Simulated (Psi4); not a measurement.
**BBrF2 (SMILES FB(F)Br): PBE/aug-cc-pVDZ**

Aim: the energy change on altering one bond length of BBrF2 at PBE/aug-cc-pVDZ, from 2 runs. 

The calculation is run with Psi4 1.11.

1 further run of the same task is left out (set aside as unsound or not needed). Runs told in other sessions of the task aren't counted.

### 1 The structure to begin with

BBrF2 has 4 atoms, charge 0, and is taken as a singlet. As SMILES, `FB(F)Br`. Geometry: relaxed at PBE0-D4/def2-TZVP.

Bond lengths: F1–B2 1.309 Å, B2–F3 1.309 Å, B2–Br4 1.903 Å. Angles: F1–B2–F3 119.2°, F1–B2–Br4 120.4°, F3–B2–Br4 120.4°.

### 2 Energy and forces at PBE/aug-cc-pVDZ

The input, calc.inp:

```
memory 2.2 GB

molecule molecule1 {
  0 1
  F
  B 1 1.309009
  F 2 1.309017 1 119.21827
  Br 2 1.902693 1 120.39094 3 179.99943
  symmetry c1
}

set {
  basis                aug-cc-pVDZ
  puream               true
  e_convergence        1e-09
  d_convergence        1e-08
  scf_type             pk
  dft_radial_points    99
  dft_spherical_points 590
}

e_tot, wfn = gradient('pbe', return_wfn=True)
```

Run with:

```
$ psi4 -i calc.inp -o calc.out -n 1
```

calc.out:

```text
[...]
  Running in c1 symmetry.
[...]
  Nuclear repulsion =  222.994929387424236
[...]
  Multiplicity = 1
[...]
  Nalpha       = 29
  Nbeta        = 29
[...]
    Number of basis functions: 105
[...]
   @RKS iter   1: -2798.00490058054311   -1.37525e+00   7.90913e-03 DIIS/ADIIS
[...]
   @RKS iter  12: -2798.22854901460869    4.54747e-13   5.58398e-10 DIIS
[...]
    Orbital Energies [Eh]
    ---------------------
    Doubly Occupied:
       1A   -481.054499     2A    -61.865104     3A    -55.779592
       4A    -55.777357     5A    -55.776659     6A    -24.328152
       7A    -24.328115     8A     -8.451112     9A     -6.675261
      10A     -6.326203    11A     -6.318261    12A     -6.315966
      13A     -2.525153    14A     -2.523266    15A     -2.521614
      16A     -2.515656    17A     -2.515555    18A     -1.175011
      19A     -1.147800    20A     -0.746765    21A     -0.547082
      22A     -0.509426    23A     -0.467290    24A     -0.465438
      25A     -0.408528    26A     -0.392321    27A     -0.363035
      28A     -0.297824    29A     -0.284019
[...]
  @RKS Final Energy: -2798.22854901460869
   => Energetics <=
    Nuclear Repulsion Energy =            222.9949293874242358
    One-Electron Energy =               -4336.5042720061737782
    Two-Electron Energy =                1430.9735415371624185
    DFT Exchange-Correlation Energy =    -115.6927479330215363
    Empirical Dispersion Energy =           0.0000000000000000
    VV10 Nonlocal Energy =                  0.0000000000000000
    Total Energy =                      -2798.2285490146086886
[...]
 Multipole Moments:
 ------------------------------------------------------------------------------------
     Multipole            Electronic (a.u.)      Nuclear  (a.u.)        Total (a.u.)
 ------------------------------------------------------------------------------------
 L = 1.  Multiply by 2.5417464519 to convert [e a0] to [Debye]
 Dipole X            :          0.0000208           -0.0000241           -0.0000033
 Dipole Y            :          3.3267155           -3.2561802            0.0705353
 Dipole Z            :          1.9510433           -1.9096902            0.0413531
 Magnitude           :                                                    0.0817637
[...]
  -Total Gradient:
     Atom            X                  Y                   Z
    ------   -----------------  -----------------  -----------------
       1        0.000000323045    -0.000561320246     0.027959966624
       2       -0.000000827055    -0.018157603499    -0.010655642691
       3        0.000000323041     0.024122671934    -0.014135044678
       4        0.000000173093    -0.005387686343    -0.003159859678
[...]
```

Wall time 92 s (1 thread of AMD EPYC 7R43 (Zen 3), shared host); peak memory 1.3 GiB.

### 3 The distorted shape at the same level

The input, bbrf2.xyz:

```xyz
4
BBrF2
F     -1.562769    -2.033286    -0.349591
B     -1.475059    -0.730126    -0.262491
F     -2.559539    -0.007166    -0.383971
Br     1.556010     0.770190     0.276890
```

The input, run.py:

```python
import psi4

psi4.set_memory(2200000000)
psi4.set_num_threads(1)
psi4.set_output_file('run.log', False)

with open('bbrf2.xyz') as f:
    atoms = ''.join(f.readlines()[2:])
m = psi4.geometry('0 1\n' + atoms + 'symmetry c1\nno_reorient\nno_com')

options = {'puream': True, 'e_convergence': 1e-09, 'd_convergence': 1e-08, 'scf_type': 'pk', 'dft_radial_points': 99, 'dft_spherical_points': 590}
psi4.set_options(options)

result, w = psi4.gradient('pbe/aug-cc-pVDZ', molecule=m, return_wfn=True)
print('gradient / Eh bohr^-1')
print(result.np.round(6))
print(f'energy = {w.energy():.10f} Eh')
for k, v in sorted(psi4.core.scalar_variables().items()):
    print(f'{k:45s} {v:18.10f}')
```

Run with:

```
$ python run.py
```

run.log:

```text
[...]
  Running in c1 symmetry.
[...]
  Nuclear repulsion =  161.028557552821695
[...]
  Multiplicity = 1
[...]
  Nalpha       = 29
  Nbeta        = 29
[...]
    Number of basis functions: 105
[...]
   @RKS iter   1: -2797.68816259206460   -1.45329e+00   8.65934e-03 ADIIS/DIIS
[...]
   @RKS iter  16: -2798.08795374051442   -7.73070e-12   9.85562e-10 DIIS
[...]
    Orbital Energies [Eh]
    ---------------------
    Doubly Occupied:
       1A   -481.019962     2A    -61.828959     3A    -55.744991
       4A    -55.740488     5A    -55.740446     6A    -24.392955
       7A    -24.392929     8A     -8.412530     9A     -6.754587
      10A     -6.291507    11A     -6.276723    12A     -6.276594
      13A     -2.488584    14A     -2.485074    15A     -2.484980
      16A     -2.474201    17A     -2.474200    18A     -1.232333
      19A     -1.205501    20A     -0.665941    21A     -0.602517
      22A     -0.563521    23A     -0.516043    24A     -0.507589
      25A     -0.462899    26A     -0.444510    27A     -0.278336
      28A     -0.239173    29A     -0.238713
[...]
  @RKS Final Energy: -2798.08795374051442
   => Energetics <=
    Nuclear Repulsion Energy =            161.0285575528216953
    One-Electron Energy =               -4212.7540720935439822
    Two-Electron Energy =                1369.1279630205585818
    DFT Exchange-Correlation Energy =    -115.4904022203507452
    Empirical Dispersion Energy =           0.0000000000000000
    VV10 Nonlocal Energy =                  0.0000000000000000
    Total Energy =                      -2798.0879537405144220
[...]
 Multipole Moments:
 ------------------------------------------------------------------------------------
     Multipole            Electronic (a.u.)      Nuclear  (a.u.)        Total (a.u.)
 ------------------------------------------------------------------------------------
 L = 1.  Multiply by 2.5417464519 to convert [e a0] to [Debye]
 Dipole X            :        -20.2108281           18.8675604           -1.3432676
 Dipole Y            :        -10.0038379            9.3389358           -0.6649021
 Dipole Z            :         -3.5963956            3.3573574           -0.2390383
 Magnitude           :                                                    1.5177622
[...]
  -Total Gradient:
     Atom            X                  Y                   Z
    ------   -----------------  -----------------  -----------------
       1       -0.016403618041     0.005823208521    -0.002127529341
       2       -0.007030730083    -0.003485933964    -0.001251858237
       3       -0.005376501132    -0.016598057236    -0.001747563366
       4        0.028834819573     0.014272647670     0.005131208128
[...]
```

Standard output:

```text
gradient / Eh bohr^-1
[[-0.016404  0.005823 -0.002128]
 [-0.007031 -0.003486 -0.001252]
 [-0.005377 -0.016598 -0.001748]
 [ 0.028835  0.014273  0.005131]]
energy = -2798.0879537405 Eh
CURRENT ENERGY                                  -2798.0879537405
CURRENT REFERENCE ENERGY                        -2798.0879537405
DD SOLVATION ENERGY                                 0.0000000000
DFT FUNCTIONAL TOTAL ENERGY                     -2798.0879537405
DFT TOTAL ENERGY                                -2798.0879537405
DFT VV10 ENERGY                                     0.0000000000
DFT XC ENERGY                                    -115.4904022204
GRID ELECTRONS ALPHA                               29.0000001421
GRID ELECTRONS BETA                                29.0000001421
GRID ELECTRONS TOTAL                               58.0000002842
NUCLEAR REPULSION ENERGY                          161.0285575528
ONE-ELECTRON ENERGY                             -4212.7540720935
PCM POLARIZATION ENERGY                             0.0000000000
PE ENERGY                                           0.0000000000
SCF ITERATION ENERGY                            -2798.0879537405
SCF ITERATIONS                                     16.0000000000
SCF TOTAL ENERGY                                -2798.0879537405
TWO-ELECTRON ENERGY                              1369.1279630206
XC GRID RADIAL POINTS                              99.0000000000
XC GRID SPHERICAL POINTS                          590.0000000000
XC GRID TOTAL POINTS                           228651.0000000000
```

It took 72 s on 1 thread of AMD EPYC 7R43 (Zen 3), shared host; peak memory 1.2 GiB.

### 4 What came out

At PBE/aug-cc-pVDZ:

| quantity | value |
| --- | --- |
| first shape: total energy | -2798.22855 Eh |
| first shape: dipole moment | 0.21 D |
| first shape: HOMO energy | -7.73 eV |
| first shape: LUMO energy | -1.56 eV |
| first shape: HOMO–LUMO gap | 6.17 eV |
| first shape: largest force on an atom | 1.438 eV/Å |
| distorted shape: total energy | -2798.08795 Eh |
| distorted shape: dipole moment | 3.86 D |
| distorted shape: HOMO energy | -6.50 eV |
| distorted shape: LUMO energy | -6.00 eV |
| distorted shape: HOMO–LUMO gap | 0.49 eV |
| distorted shape: largest force on an atom | 1.675 eV/Å |
| energy change with the B2–Br4 bond stretched from 1.903 to 3.425 Å | 3.826 eV |

**Reading.** With the B2–Br4 bond stretched from 1.903 to 3.425 Å the energy rises by 3.83 eV (369 kJ/mol). The first shape isn't relaxed at this level, so the change isn't measured from a minimum. A restricted reference can't describe the breaking bond well at this length. The largest force (first shape) is 1.44 eV/Å: the shape isn't a stationary point for this species at this level.
